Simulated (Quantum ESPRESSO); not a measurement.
# ScB (Pm-3m) in Quantum ESPRESSO: reference runs

Reference runs on ScB: the cell as given.

Everything below comes from runs of Quantum ESPRESSO 7.5. Logs are shortened: lines on timing, memory, paths and dates and some standing lists are left out, and cuts for length are marked.

### 1 The structure

Symmetry: Pm-3m, No. 221, cubic system. Conventional cell: a = 2.767 Å, b = 2.767 Å, c = 2.767 Å, α = 90.00°, β = 90.00°, γ = 90.00°. Sc (site symmetry m-3m) has 8 B at 2.40 Å as nearest neighbours. B (site symmetry m-3m) has 8 Sc at 2.40 Å as nearest neighbours.

The cell was built by a generator and needn't be a form met in nature.

### 2 Single point, PBE

pw.in

```
&CONTROL
  calculation = 'scf'
  prefix = 'pwscf'
  outdir = './tmp'
  pseudo_dir = './pseudo'
  tprnfor = .true.
  tstress = .true.
  disk_io = 'nowf'
/
&SYSTEM
  ibrav = 0
  nat = 2
  ntyp = 2
  ecutwfc = 60
  ecutrho = 440
  nbnd = 13
  occupations = 'smearing'
  smearing = 'fd'
  degauss = 0.00367493
/
&ELECTRONS
  conv_thr = 4d-10
  electron_maxstep = 120
  mixing_beta = 0.5
/
ATOMIC_SPECIES
Sc    44.9559 Sc_ONCV_PBE-1.0.oncvpsp.upf
B     10.8100 b_pbe_v1.4.uspp.F.UPF
CELL_PARAMETERS angstrom
   2.7671067500    0.0000000000    0.0000000000
   0.0000000000    2.7671067500    0.0000000000
   0.0000000000    0.0000000000    2.7671067500
ATOMIC_POSITIONS crystal
Sc     0.5000000000    0.5000000000    0.5000000000
B      0.0000000000    0.0000000000    0.0000000000
K_POINTS automatic
10 10 10 0 0 0
```

Potentials or basis: SSSP 1.3 efficiency PBE.

Launch:

```sh
> OMP_NUM_THREADS=1 pw.x -in pw.in > pw.out
```

pw.out:

```text
This program is part of the open-source Quantum ESPRESSO suite
     for quantum simulation of materials; please cite
         "P. Giannozzi et al., J. Phys.:Condens. Matter 21 395502 (2009);
         "P. Giannozzi et al., J. Phys.:Condens. Matter 29 465901 (2017);
         "P. Giannozzi et al., J. Chem. Phys. 152 154105 (2020);
     in publications or presentations arising from this work. More details at

     Message from routine setup:
     using ibrav=0 with symmetry is DISCOURAGED, use correct ibrav instead

     G-vector sticks info
     --------------------
     sticks:   dense  smooth     PW     G-vecs:    dense   smooth      PW
     Sum         949     517    177                22143     9045    1647

     Using Slab Decomposition

     bravais-lattice index     =            0
     lattice parameter (alat)  =       5.2291  a.u.
     unit-cell volume          =     142.9797 (a.u.)^3
     number of atoms/cell      =            2
     number of atomic types    =            2
     number of electrons       =        14.00
     number of Kohn-Sham states=           13
     kinetic-energy cutoff     =      60.0000  Ry
     charge density cutoff     =     440.0000  Ry
     scf convergence threshold =      4.0E-10
     mixing beta               =       0.5000
     number of iterations used =            8  plain     mixing
     Exchange-correlation=  SLA  PW   PBX  PBC
                           (   1   4   3   4   0   0   0)

     celldm(1)=   5.229074  celldm(2)=   0.000000  celldm(3)=   0.000000
     celldm(4)=   0.000000  celldm(5)=   0.000000  celldm(6)=   0.000000

     crystal axes: (cart. coord. in units of alat)
               a(1) = (   1.000000   0.000000   0.000000 )
               a(2) = (   0.000000   1.000000   0.000000 )
               a(3) = (   0.000000   0.000000   1.000000 )

     reciprocal axes: (cart. coord. in units 2 pi/alat)
               b(1) = (  1.000000  0.000000  0.000000 )
               b(2) = (  0.000000  1.000000  0.000000 )
               b(3) = (  0.000000  0.000000  1.000000 )

     PseudoPot. # 1 for Sc read from file:
     Sc_ONCV_PBE-1.0.oncvpsp.upf
     Pseudo is Norm-conserving, Zval = 11.0
     Generated using ONCVPSP code by D. R. Hamann
     Using radial grid of 1662 points,  6 beta functions with:
                l(1) =   0
                l(2) =   0
                l(3) =   1
                l(4) =   1
                l(5) =   2
                l(6) =   2

     PseudoPot. # 2 for B  read from file:
     b_pbe_v1.4.uspp.F.UPF
     Pseudo is Ultrasoft + core correction, Zval =  3.0
     Generated by new atomic code, or converted to UPF format
     Using radial grid of  781 points,  4 beta functions with:
                l(1) =   0
                l(2) =   0
                l(3) =   1
                l(4) =   1
     Q(r) pseudized with  8 coefficients,  rinner =    1.100   1.100   1.100

     atomic species   valence    mass     pseudopotential
     Sc               11.00    44.95590     Sc( 1.00)
     B                 3.00    10.81000     B ( 1.00)

     48 Sym. Ops., with inversion, found

   Cartesian axes

     site n.     atom                  positions (alat units)
         1        Sc     tau(   1) = (   0.5000000   0.5000000   0.5000000  )
         2        B      tau(   2) = (   0.0000000   0.0000000   0.0000000  )

     number of k points=    56  Fermi-Dirac smearing, width (Ry)=  0.0037
                       cart. coord. in units 2pi/alat
        k(    1) = (   0.0000000   0.0000000   0.0000000), wk =   0.0020000
        k(    2) = (   0.0000000   0.0000000   0.1000000), wk =   0.0120000
        k(    3) = (   0.0000000   0.0000000   0.2000000), wk =   0.0120000
        k(    4) = (   0.0000000   0.0000000   0.3000000), wk =   0.0120000
        k(    5) = (   0.0000000   0.0000000   0.4000000), wk =   0.0120000
        k(    6) = (   0.0000000   0.0000000  -0.5000000), wk =   0.0060000
[... 48 lines left out ...]
        k(   55) = (   0.4000000  -0.5000000  -0.5000000), wk =   0.0120000
        k(   56) = (  -0.5000000  -0.5000000  -0.5000000), wk =   0.0020000

     Dense  grid:    22143 G-vectors     FFT dimensions: (  36,  36,  36)

     Smooth grid:     9045 G-vectors     FFT dimensions: (  25,  25,  25)

     Initial potential from superposition of free atoms

     starting charge      13.9971, renormalised to      14.0000
     Starting wfcs are   14 randomized atomic wfcs

     Self-consistent Calculation

     iteration #  1     ecut=    60.00 Ry     beta= 0.50
     Davidson diagonalization with overlap
     ethr =  1.00E-02,  avg # of iterations =  2.1

     Threshold (ethr) on eigenvalues was too large:
     Diagonalizing with lowered threshold

     Davidson diagonalization with overlap
     ethr =  6.33E-04,  avg # of iterations =  1.0

     total energy              =     -98.19081029 Ry
     estimated scf accuracy    <       0.08884864 Ry

     iteration #  2     ecut=    60.00 Ry     beta= 0.50
     Davidson diagonalization with overlap
     ethr =  6.35E-04,  avg # of iterations =  2.0

     total energy              =     -98.21647853 Ry
     estimated scf accuracy    <       0.01402120 Ry

     iteration #  3     ecut=    60.00 Ry     beta= 0.50
     Davidson diagonalization with overlap
     ethr =  1.00E-04,  avg # of iterations =  1.4

     total energy              =     -98.21923689 Ry
     estimated scf accuracy    <       0.00033925 Ry
[... 26 lines left out ...]
     total energy              =     -98.21926724 Ry
     estimated scf accuracy    <       0.00000004 Ry

     iteration #  8     ecut=    60.00 Ry     beta= 0.50
     Davidson diagonalization with overlap
     ethr =  3.15E-10,  avg # of iterations =  2.0

     total energy              =     -98.21926725 Ry
     estimated scf accuracy    <          4.8E-10 Ry

     iteration #  9     ecut=    60.00 Ry     beta= 0.50
     Davidson diagonalization with overlap
     ethr =  3.42E-12,  avg # of iterations =  2.1

     End of self-consistent calculation

          k = 0.0000 0.0000 0.0000 (  1141 PWs)   bands (ev):

   -33.3782 -11.6126 -11.6126 -11.6126   4.7678  14.3513  14.3513  18.5537
    18.5537  18.5537  20.2111  20.2111  20.2111

          k = 0.0000 0.0000 0.1000 (  1129 PWs)   bands (ev):

   -33.3639 -11.7264 -11.6018 -11.6018   4.9860  14.1892  14.4472  17.9525
    17.9525  18.5253  20.2405  20.8646  20.8646

          k = 0.0000 0.0000 0.2000 (  1121 PWs)   bands (ev):

   -33.3262 -12.0158 -11.5734 -11.5734   5.6039  13.4906  14.7126  17.0246
    17.0246  18.8647  20.3186  21.9710  21.9710

          k = 0.0000 0.0000 0.3000 (  1133 PWs)   bands (ev):

   -33.2791 -12.3586 -11.5381 -11.5381   6.5382  12.2319  15.0755  16.2374
    16.2374  19.8533  20.4172  23.0913  23.0913
[... 68 lines left out ...]
   -33.1325 -12.5841 -12.1730 -11.4355   8.3358  11.5851  13.8255  16.2518
    16.8163  18.9213  21.3396  22.1038  22.9835

          k = 0.0000 0.4000 0.4000 (  1117 PWs)   bands (ev):

   -33.1102 -12.4473 -12.4267 -11.4207   8.1760  12.4722  13.3256  16.1538
    17.4669  18.4195  21.3638  21.3805  22.7174

          k = 0.0000 0.4000-0.5000 (  1112 PWs)   bands (ev):

   -33.0962 -12.5291 -12.4166 -11.4113   8.1835  12.6378  13.3806  15.8929
    17.6784  18.4295  20.8728  21.5791  22.6599

          k = 0.0000-0.5000-0.5000 (  1132 PWs)   bands (ev):

   -33.0823 -12.5079 -12.5079 -11.4020   8.1201  13.2320  13.2320  15.4885
    18.2534  18.2534  20.1607  21.7650  22.5460

          k = 0.1000 0.1000 0.1000 (  1108 PWs)   bands (ev):

   -33.3355 -11.7259 -11.6912 -11.6912   5.4008  14.2865  14.2865  16.7632
    18.0847  18.0847  20.8153  20.8153  21.8181

          k = 0.1000 0.1000 0.2000 (  1122 PWs)   bands (ev):

   -33.2982 -11.9891 -11.6809 -11.6608   5.9748  13.6645  14.4741  16.3133
    17.0863  18.6663  20.4494  21.9975  22.3599

          k = 0.1000 0.1000 0.3000 (  1131 PWs)   bands (ev):

   -33.2517 -12.3249 -11.6433 -11.6229   6.8332  12.4098  14.6841  16.1830
    16.3272  19.3815  20.4908  22.8430  23.1082
[... 43 lines left out ...]
   -33.1195 -12.5652 -12.1580 -11.5302   8.4234  11.6241  13.3880  16.4819
    17.1307  18.7904  21.1416  21.5285  23.6750

          k = 0.1000 0.4000 0.4000 (  1121 PWs)   bands (ev):

   -33.0975 -12.4297 -12.4091 -11.5139   8.2892  12.3628  13.0034  16.2925
    17.6138  18.7211  20.5191  21.4864  23.3772

          k = 0.1000 0.4000-0.5000 (  1120 PWs)   bands (ev):

   -33.0835 -12.5107 -12.3992 -11.5035   8.3083  12.4583  12.9882  16.1558
    17.9396  18.7324  20.0367  21.6458  23.3209

          k = 0.1000-0.5000-0.5000 (  1116 PWs)   bands (ev):

   -33.0697 -12.4896 -12.4896 -11.4933   8.2571  12.8585  12.8585  15.8865
    18.7204  18.7204  19.1536  21.7775  23.1805

          k = 0.2000 0.2000 0.2000 (  1123 PWs)   bands (ev):

   -33.2253 -11.9685 -11.8847 -11.8847   6.9170  13.7662  13.7662  15.4729
    17.5281  17.5281  22.0313  22.0313  22.2497

          k = 0.2000 0.2000 0.3000 (  1118 PWs)   bands (ev):

   -33.1801 -12.2388 -11.8896 -11.8404   7.5459  12.8163  13.5466  15.8572
    17.0559  18.2321  21.6555  21.8614  23.1449

          k = 0.2000 0.2000 0.4000 (  1116 PWs)   bands (ev):

   -33.1431 -12.4867 -11.8550 -11.8041   8.2303  11.7177  13.3137  16.6125
    16.8893  18.6178  21.3221  21.6791  23.9683
[... 18 lines left out ...]
   -33.0855 -12.5151 -12.1187 -11.7725   8.6640  11.6394  12.5435  17.2273
    17.3881  18.6163  20.2331  21.8954  24.2321

          k = 0.2000 0.4000 0.4000 (  1120 PWs)   bands (ev):

   -33.0638 -12.3833 -12.3627 -11.7530   8.6140  11.9838  12.2902  16.8230
    17.5876  19.3563  19.8172  21.8900  23.9945

          k = 0.2000 0.4000-0.5000 (  1118 PWs)   bands (ev):

   -33.0501 -12.4620 -12.3533 -11.7402   8.6714  11.9568  12.1710  17.0890
    17.4346  19.4106  19.8764  21.8532  24.0497

          k = 0.2000-0.5000-0.5000 (  1128 PWs)   bands (ev):

   -33.0365 -12.4415 -12.4415 -11.7276   8.6615  12.0648  12.0648  17.0188
    17.3853  19.8257  19.8257  21.8104  23.9489

          k = 0.3000 0.3000 0.3000 (  1124 PWs)   bands (ev):

   -33.0923 -12.1776 -12.1006 -12.1006   8.3867  12.3675  12.3675  16.0102
    18.3369  18.3369  20.1898  23.0715  23.0715

          k = 0.3000 0.3000 0.4000 (  1121 PWs)   bands (ev):

   -33.0567 -12.3654 -12.1058 -12.0579   8.7849  11.8069  11.9504  16.4788
    18.3744  18.8934  19.9625  22.5281  24.0159

          k = 0.3000 0.3000-0.5000 (  1102 PWs)   bands (ev):

   -33.0431 -12.4524 -12.0907 -12.0415   8.9790  11.5233  11.7970  16.7842
    18.4010  18.7039  20.3646  22.1958  24.4555

          k = 0.3000 0.4000 0.4000 (  1108 PWs)   bands (ev):

   -33.0218 -12.3253 -12.3046 -12.0392   9.0952  11.4614  11.5630  16.1300
    18.6309  19.9221  20.1191  22.6484  24.1644

          k = 0.3000 0.4000-0.5000 (  1116 PWs)   bands (ev):

   -33.0084 -12.4010 -12.2960 -12.0238   9.2255  11.3571  11.3816  15.9568
    18.6496  20.1085  20.9327  22.2292  24.4552

          k = 0.3000-0.5000-0.5000 (  1112 PWs)   bands (ev):

   -32.9951 -12.3811 -12.3811 -12.0087   9.3047  11.2823  11.2823  15.6027
    18.7088  21.2190  21.2190  21.8514  24.4033

          k = 0.4000 0.4000 0.4000 (  1112 PWs)   bands (ev):

   -32.9876 -12.2848 -12.2570 -12.2570   9.5906  11.0508  11.0508  15.0984
    20.2518  20.2518  20.8148  23.7289  23.7289

          k = 0.4000 0.4000-0.5000 (  1092 PWs)   bands (ev):

   -32.9744 -12.3509 -12.2570 -12.2387   9.8198  10.8682  10.9054  14.6586
    20.3555  20.7330  22.1163  22.7048  24.6173

          k = 0.4000-0.5000-0.5000 (  1084 PWs)   bands (ev):

   -32.9613 -12.3317 -12.3317 -12.2296  10.0826  10.7405  10.7405  14.0957
    20.6447  21.8848  22.7651  22.7651  24.6191

          k =-0.5000-0.5000-0.5000 (  1088 PWs)   bands (ev):

   -32.9483 -12.3126 -12.3126 -12.3126  10.5488  10.5488  10.5488  13.3801
    21.8976  21.8976  24.2317  24.2317  24.6809

     the Fermi energy is    15.1747 ev

!    total energy              =     -98.21926725 Ry
     estimated scf accuracy    <          7.0E-11 Ry
     smearing contrib. (-TS)   =      -0.00021224 Ry
     internal energy E=F+TS    =     -98.21905501 Ry

     The total energy is F=E-TS. E is the sum of the following terms:
     one-electron contribution =     -18.31413983 Ry
     hartree contribution      =      15.91215399 Ry
     xc contribution           =     -15.15719456 Ry
     ewald contribution        =     -80.65987462 Ry

     convergence has been achieved in   9 iterations

     Forces acting on atoms (cartesian axes, Ry/au):

     atom    1 type  1   force =     0.00000000    0.00000000    0.00000000
     atom    2 type  2   force =     0.00000000    0.00000000    0.00000000

     Total force =     0.000000     Total SCF correction =     0.000000

     Computing stress (Cartesian axis) and pressure

          total   stress  (Ry/bohr**3)                   (kbar)     P=      375.39
   0.00255185   0.00000000   0.00000000          375.39        0.00        0.00
   0.00000000   0.00255185   0.00000000            0.00      375.39        0.00
   0.00000000   0.00000000   0.00255185            0.00        0.00      375.39

=------------------------------------------------------------------------------=
   JOB DONE.
=------------------------------------------------------------------------------=
```

Run time: 6.8 s. Hardware: 1 thread of Intel Xeon Platinum 8488C (Sapphire Rapids), shared host; peak memory 0.07 GiB.

What came out:

```
Free energy            : -1336.3412 eV
Pressure               : 37.5 GPa
Band gap on the k mesh : none (metal or under the smearing width)
```

Caveat: the pressure on the cell as given is tens of GPa.
